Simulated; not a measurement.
# Hg+ (doublet): energies up the ladder

The task, for Hg+ (doublet): energies up the ladder. Charge +1. Spin multiplicity 2.

Program: an electronic-structure code. Level of theory: the levels named in each step. These are calculated values, not measurements.

**1. The structure to begin with**

As a file:

```xyz
1

Hg    0.0000    0.0000    0.0000
```

**2. Single point, PBE0/def2-TZVPP**

File input.yaml:

```yaml
crystal:
  periodic: [false, false, false]
  atoms:
    - { symbol: Hg, position_ang: [0.0, 0.0, 0.0] }
magnetization:
  spin_polarized: true
  initial_magnetization: 1
total_charge: 1
basis:
  gaussian: { orbitals: def2-TZVPP }
hamiltonian:
  xc: pbe0
```

The run is started by

```sh
$ dft run input.yaml --threads 1 --pin off --max-ram 2560MiB --backend cpu --events-out ev --progress --plain --runs-dir out
```

Log:

```text
Warning: RAYON_NUM_THREADS=1 ignored (pool sized by the plan → 1); use --threads N
Engine: dft, x86_64-unknown-linux-gnu
Functional definition: PBE0
  parameter a = 0.25
  parameter kappa = 0.804
  parameter beta = 0.06672455060314922
  exchange = (1 - a)*pbe_x(kappa = kappa, mu = beta*pi^2/3) + a*exact_x
  correlation = pbe_c(beta = beta)
424 factors; their error is unknown
mean field evaluation 1: about -4167.0663 eV, gradient 6.1e0 eV
mean field evaluation 2: about -4167.0870 eV, gradient 5.7e0 eV
mean field evaluation 4: about -4167.1723 eV, gradient 8.2e-2 eV
mean field evaluation 8: about -4167.2039 eV, gradient 9.2e-4 eV
mean field -4167.20391636 eV, -153.1419192940 hartree, gradient 1.1e-5 eV, S^2 0.750855; 0 other end points of the search recorded, 0 dependent functions left out
reference -4167.20394524 eV, -153.1419203554 hartree; 10, 9 occupied and 49, 50 virtual orbitals, 424 factors
Total energy: -4167.20394524 eV, -153.1419203554 hartree
```

Run time: 1.5 s. Hardware: 1 thread of Intel Xeon at 2.70GHz, shared host; peak memory 0.11 GiB.

**3. Single point, PBE/def2-TZVPP**

input.yaml, as its differences from that of step 2:

```diff
@@ -11,2 +11,2 @@
 hamiltonian:
-  xc: pbe0
+  xc: pbe
```

The run is started by

```sh
$ dft run input.yaml --threads 1 --pin off --max-ram 2560MiB --backend cpu --events-out ev --progress --plain --runs-dir out
```

Log:

```text
Warning: RAYON_NUM_THREADS=1 ignored (pool sized by the plan → 1); use --threads N
Engine: dft, x86_64-unknown-linux-gnu
Functional definition: PBE
  parameter kappa = 0.804
  parameter beta = 0.06672455060314922
  exchange = pbe_x(kappa = kappa, mu = beta*pi^2/3)
  correlation = pbe_c(beta = beta)
394 factors; their error is unknown
mean field evaluation 1: about -4167.9387 eV, gradient 6.2e0 eV
mean field evaluation 2: about -4167.9045 eV, gradient 7.3e0 eV
mean field evaluation 4: about -4168.0471 eV, gradient 6.4e-2 eV
mean field evaluation 8: about -4168.0438 eV, gradient 1.0e-3 eV
mean field -4168.04378429 eV, -153.1727838711 hartree, gradient 2.9e-5 eV, S^2 0.750714; 0 other end points of the search recorded, 0 dependent functions left out
reference -4168.04382286 eV, -153.1727852886 hartree; 10, 9 occupied and 49, 50 virtual orbitals, 394 factors
Total energy: -4168.04382286 eV, -153.1727852886 hartree
```

It took 1.7 s on 1 thread of Intel Xeon at 2.70GHz, shared host; peak memory 0.1 GiB.

**4. Single point, r2SCAN/def2-TZVPP**

input.yaml, as its differences from that of step 3:

```diff
@@ -11,2 +11,2 @@
 hamiltonian:
-  xc: pbe
+  xc: r2scan
```

The run is started by

```sh
$ dft run input.yaml --threads 1 --pin off --max-ram 2560MiB --backend cpu --events-out ev --progress --plain --runs-dir out
```

Log:

```text
Warning: RAYON_NUM_THREADS=1 ignored (pool sized by the plan → 1); use --threads N
Engine: dft, x86_64-unknown-linux-gnu
Functional definition: r2SCAN
  parameter k0 = 0.174
  parameter k1 = 0.065
  parameter a1 = 4.9479
  exchange = r2scan_x(k0 = k0, k1 = k1, a1 = a1)
  correlation = r2scan_c
394 factors; their error is unknown
mean field evaluation 1: about -4168.7446 eV, gradient 7.6e0 eV
mean field evaluation 2: about -4168.7412 eV, gradient 7.9e0 eV
mean field evaluation 4: about -4168.9082 eV, gradient 6.5e-3 eV
mean field evaluation 8: about -4168.9029 eV, gradient 4.7e-4 eV
mean field -4168.90293432 eV, -153.2043570523 hartree, gradient 5.9e-5 eV, S^2 0.752137; 0 other end points of the search recorded, 0 dependent functions left out
reference -4168.90294900 eV, -153.2043575918 hartree; 10, 9 occupied and 49, 50 virtual orbitals, 394 factors
Total energy: -4168.90294900 eV, -153.2043575918 hartree
```

Run time: 3.3 s. Hardware: 1 thread of Intel Xeon at 2.70GHz, shared host; peak memory 0.13 GiB.

**5. Single point, B3LYP/def2-TZVPP**

input.yaml, as its differences from that of step 4:

```diff
@@ -11,2 +11,2 @@
 hamiltonian:
-  xc: r2scan
+  xc: { name: B3LYP }
```

The run is started by

```sh
$ dft run input.yaml --threads 1 --pin off --max-ram 2560MiB --backend cpu --events-out ev --progress --plain --runs-dir out
```

Log:

```text
Warning: RAYON_NUM_THREADS=1 ignored (pool sized by the plan → 1); use --threads N
Engine: dft, x86_64-unknown-linux-gnu
Functional definition: B3LYP
  parameter a0 = 0.2
  parameter ax = 0.72
  parameter ac = 0.81
  exchange = (1 - a0 - ax)*slater_x + ax*b88_x + a0*exact_x
  correlation = (1 - ac)*vwn_rpa_c + ac*lyp_c
399 factors; their error is unknown
mean field evaluation 1: about -4168.5899 eV, gradient 5.9e0 eV
mean field evaluation 2: about -4168.5955 eV, gradient 6.0e0 eV
mean field evaluation 4: about -4168.6899 eV, gradient 7.2e-2 eV
mean field evaluation 8: about -4168.7142 eV, gradient 7.4e-4 eV
mean field -4168.71419612 eV, -153.1974210514 hartree, gradient 7.5e-6 eV, S^2 0.750461; 0 other end points of the search recorded, 0 dependent functions left out
reference -4168.71436425 eV, -153.1974272302 hartree; 10, 9 occupied and 49, 50 virtual orbitals, 399 factors
Total energy: -4168.71436425 eV, -153.1974272302 hartree
```

Wall time 1.2 s (1 thread of Intel Xeon at 2.70GHz, shared host); peak memory 0.11 GiB.

**6. Single point, wB97M-V/def2-TZVPP**

input.yaml, as its differences from that of step 5:

```diff
@@ -11,2 +11,2 @@
 hamiltonian:
-  xc: { name: B3LYP }
+  xc: { name: wB97M-V }
```

The run is started by

```sh
$ dft run input.yaml --threads 1 --pin off --max-ram 2560MiB --backend cpu --events-out ev --progress --plain --runs-dir out
```

Log:

```text
Warning: RAYON_NUM_THREADS=1 ignored (pool sized by the plan → 1); use --threads N
Engine: dft, x86_64-unknown-linux-gnu
Functional definition: wB97M-V
  parameter omega = 0.3/bohr
  parameter cx = 0.15
  parameter cx01 = 1.007
  parameter cx10 = 0.259
  parameter css00 = 0.443
  parameter css04 = -1.437
  parameter css10 = -4.535
  parameter css20 = -3.390
  parameter css43 = 4.278
  parameter cos00 = 1.000
  parameter cos10 = 1.358
  parameter cos20 = 2.924
  parameter cos21 = -8.812
  parameter cos60 = -1.390
  parameter cos61 = 9.142
  parameter b = 6.0
  parameter c = 0.01
  gx(w, u) = 1 - cx + cx01*u + cx10*w
  gss(w, u) = css00 + css04*u^4 + css10*w + css20*w^2 + css43*w^4*u^3
  gos(w, u) = cos00 + cos10*w + (cos20 + cos21*u)*w^2 + (cos60 + cos61*u)*w^6
  exchange = spin_sum(e_x_unif_sr(omega)*gx(b97_w, b97_u_x)) + cx*exact_x_sr(omega) + exact_x_lr(omega)
  correlation = spin_sum(e_c_pw_mod_same_spin*gss(b97_w, b97_u_same))
      + integral(e_c_pw_mod_opposite_spin*gos(b97_w_opposite, b97_u_opposite)) + vv10(b, c)
394 factors; their error is unknown
69 factors; integrals over basis functions are off by at most 4.1e-5 eV
mean field evaluation 1: about -4164.9273 eV, gradient 5.3e0 eV
mean field evaluation 2: about -4164.9822 eV, gradient 3.7e0 eV
mean field evaluation 4: about -4165.0162 eV, gradient 1.4e-2 eV
mean field evaluation 8: about -4165.0325 eV, gradient 3.0e-4 eV
mean field -4165.03251070 eV, -153.0621216077 hartree, gradient 2.6e-5 eV, S^2 0.750353; 0 other end points of the search recorded, 0 dependent functions left out
reference -4165.03254460 eV, -153.0621228534 hartree; 10, 9 occupied and 49, 50 virtual orbitals, 394 factors
Total energy: -4165.03254460 eV, -153.0621228534 hartree
```

It took 6.4 s on 1 thread of Intel Xeon at 2.70GHz, shared host; peak memory 0.19 GiB.

**7. Single point, B2PLYP/def2-TZVPP**

input.yaml, as its differences from that of step 6:

```diff
@@ -11,2 +11,2 @@
 hamiltonian:
-  xc: { name: wB97M-V }
+  xc: { name: B2PLYP }
```

The run is started by

```sh
$ dft run input.yaml --threads 1 --pin off --max-ram 2560MiB --backend cpu --events-out ev --progress --plain --runs-dir out
```

Log:

```text
Warning: RAYON_NUM_THREADS=1 ignored (pool sized by the plan → 1); use --threads N
Engine: dft, x86_64-unknown-linux-gnu
Functional definition: B2PLYP
  parameter a = 0.53
  parameter c = 0.27
  exchange = (1 - a)*b88_x + a*exact_x
  correlation = (1 - c)*lyp_c + c*(mp2_os + mp2_ss)
412 factors; integrals over basis functions are off by at most 1.4e-4 eV
mean field evaluation 1: about -4158.7168 eV, gradient 5.5e0 eV
mean field evaluation 2: about -4158.7194 eV, gradient 5.4e0 eV
mean field evaluation 4: about -4158.8039 eV, gradient 1.4e-1 eV
mean field evaluation 8: about -4158.8046 eV, gradient 1.1e-2 eV
mean field evaluation 16: about -4158.8046 eV, gradient 1.1e-6 eV
mean field -4158.80460935 eV, -152.8332504546 hartree, gradient 1.1e-6 eV, S^2 0.750739; 0 other end points of the search recorded, 0 dependent functions left out
reference -4158.80471299 eV, -152.8332542632 hartree; 10, 9 occupied and 49, 50 virtual orbitals, 412 factors
second order -18.00680330 eV of doubles, -0.00000000 eV of singles
Total energy: -4163.66654988 eV, -153.0119234735 hartree
```

Wall time 2.3 s (1 thread of Intel Xeon at 2.70GHz, shared host); peak memory 0.11 GiB.

**8. Single point, LDA/def2-TZVPP**

input.yaml, as its differences from that of step 7:

```diff
@@ -11,2 +11,2 @@
 hamiltonian:
-  xc: { name: B2PLYP }
+  xc: lda
```

The run is started by

```sh
$ dft run input.yaml --threads 1 --pin off --max-ram 2560MiB --backend cpu --events-out ev --progress --plain --runs-dir out
```

Log:

```text
Warning: RAYON_NUM_THREADS=1 ignored (pool sized by the plan → 1); use --threads N
Engine: dft, x86_64-unknown-linux-gnu
Functional definition: SPW92
  exchange = slater_x
  correlation = pw_c
394 factors; their error is unknown
mean field evaluation 1: about -4160.5307 eV, gradient 2.8e0 eV
mean field evaluation 2: about -4160.5237 eV, gradient 3.4e0 eV
mean field evaluation 4: about -4160.5543 eV, gradient 6.5e-2 eV
mean field evaluation 8: about -4160.5509 eV, gradient 9.5e-4 eV
mean field -4160.55088022 eV, -152.8974247254 hartree, gradient 4.7e-5 eV, S^2 0.750474; 0 other end points of the search recorded, 0 dependent functions left out
reference -4160.55090977 eV, -152.8974258114 hartree; 10, 9 occupied and 49, 50 virtual orbitals, 394 factors
Total energy: -4160.55090977 eV, -152.8974258114 hartree
```

Wall time 0.71 s (1 thread of Intel Xeon at 2.70GHz, shared host); peak memory 0.097 GiB.

**9. Single point, PBE0/def2-SVP**

input.yaml, as its differences from that of step 8:

```diff
@@ -9,4 +9,4 @@
 basis:
-  gaussian: { orbitals: def2-TZVPP }
+  gaussian: { orbitals: def2-SVP }
 hamiltonian:
-  xc: lda
+  xc: pbe0
```

The run is started by

```sh
$ dft run input.yaml --threads 1 --pin off --max-ram 2560MiB --backend cpu --events-out ev --progress --plain --runs-dir out
```

Log:

```text
Warning: RAYON_NUM_THREADS=1 ignored (pool sized by the plan → 1); use --threads N
Engine: dft, x86_64-unknown-linux-gnu
Functional definition: PBE0
  parameter a = 0.25
  parameter kappa = 0.804
  parameter beta = 0.06672455060314922
  exchange = (1 - a)*pbe_x(kappa = kappa, mu = beta*pi^2/3) + a*exact_x
  correlation = pbe_c(beta = beta)
200 factors; integrals over basis functions are off by at most 2.2e-4 eV
mean field evaluation 1: about -4166.9549 eV, gradient 5.1e0 eV
mean field evaluation 2: about -4166.9966 eV, gradient 4.1e0 eV
mean field evaluation 4: about -4167.0589 eV, gradient 4.9e-2 eV
mean field evaluation 8: about -4167.0592 eV, gradient 4.7e-4 eV
mean field -4167.05918489 eV, -153.1366005106 hartree, gradient 3.9e-5 eV, S^2 0.750823; 0 other end points of the search recorded, 0 dependent functions left out
reference -4167.05921427 eV, -153.1366015901 hartree; 10, 9 occupied and 22, 23 virtual orbitals, 200 factors
Total energy: -4167.05921427 eV, -153.1366015901 hartree
```

Run time: 1.4 s. Hardware: 1 thread of Intel Xeon at 2.70GHz, shared host; peak memory 0.092 GiB.

**10. Single point, PBE/def2-SVP**

input.yaml, as its differences from that of step 9:

```diff
@@ -11,2 +11,2 @@
 hamiltonian:
-  xc: pbe0
+  xc: pbe
```

The run is started by

```sh
$ dft run input.yaml --threads 1 --pin off --max-ram 2560MiB --backend cpu --events-out ev --progress --plain --runs-dir out
```

Log:

```text
Warning: RAYON_NUM_THREADS=1 ignored (pool sized by the plan → 1); use --threads N
Engine: dft, x86_64-unknown-linux-gnu
Functional definition: PBE
  parameter kappa = 0.804
  parameter beta = 0.06672455060314922
  exchange = pbe_x(kappa = kappa, mu = beta*pi^2/3)
  correlation = pbe_c(beta = beta)
298 factors; their error is unknown
mean field evaluation 1: about -4167.7986 eV, gradient 5.3e0 eV
mean field evaluation 2: about -4167.7927 eV, gradient 5.6e0 eV
mean field evaluation 4: about -4167.9103 eV, gradient 1.2e-2 eV
mean field evaluation 8: about -4167.8946 eV, gradient 8.4e-4 eV
mean field -4167.89460526 eV, -153.1673016429 hartree, gradient 5.7e-5 eV, S^2 0.750695; 0 other end points of the search recorded, 0 dependent functions left out
reference -4167.89464460 eV, -153.1673030886 hartree; 10, 9 occupied and 22, 23 virtual orbitals, 298 factors
Total energy: -4167.89464460 eV, -153.1673030886 hartree
```

Run time: 0.67 s. Hardware: 1 thread of Intel Xeon at 2.70GHz, shared host; peak memory 0.09 GiB.

**11. Total energies**

```tsv
level	energy (eV)	CPU time
PBE0/def2-TZVPP	-4167.2039	1.4 s
PBE/def2-TZVPP	-4168.0438	1.6 s
r2SCAN/def2-TZVPP	-4168.9029	1.8 s
B3LYP/def2-TZVPP	-4168.7144	1.2 s
wB97M-V/def2-TZVPP	-4165.0325	3.8 s
B2PLYP/def2-TZVPP	-4163.6665	2.2 s
LDA/def2-TZVPP	-4160.5509	0.66 s
PBE0/def2-SVP	-4167.0592	1.3 s
PBE/def2-SVP	-4167.8946	0.57 s
```

**12. Results**

| quantity | value |
| --- | --- |
| energy at PBE/def2-SVP | -4167.895 eV |

**Reading.** These totals serve in differences with atoms or fragments at the same level; alone they don't rank the methods. Heavy atoms carry effective core potentials in def2 sets, and spin-orbit coupling is left out.
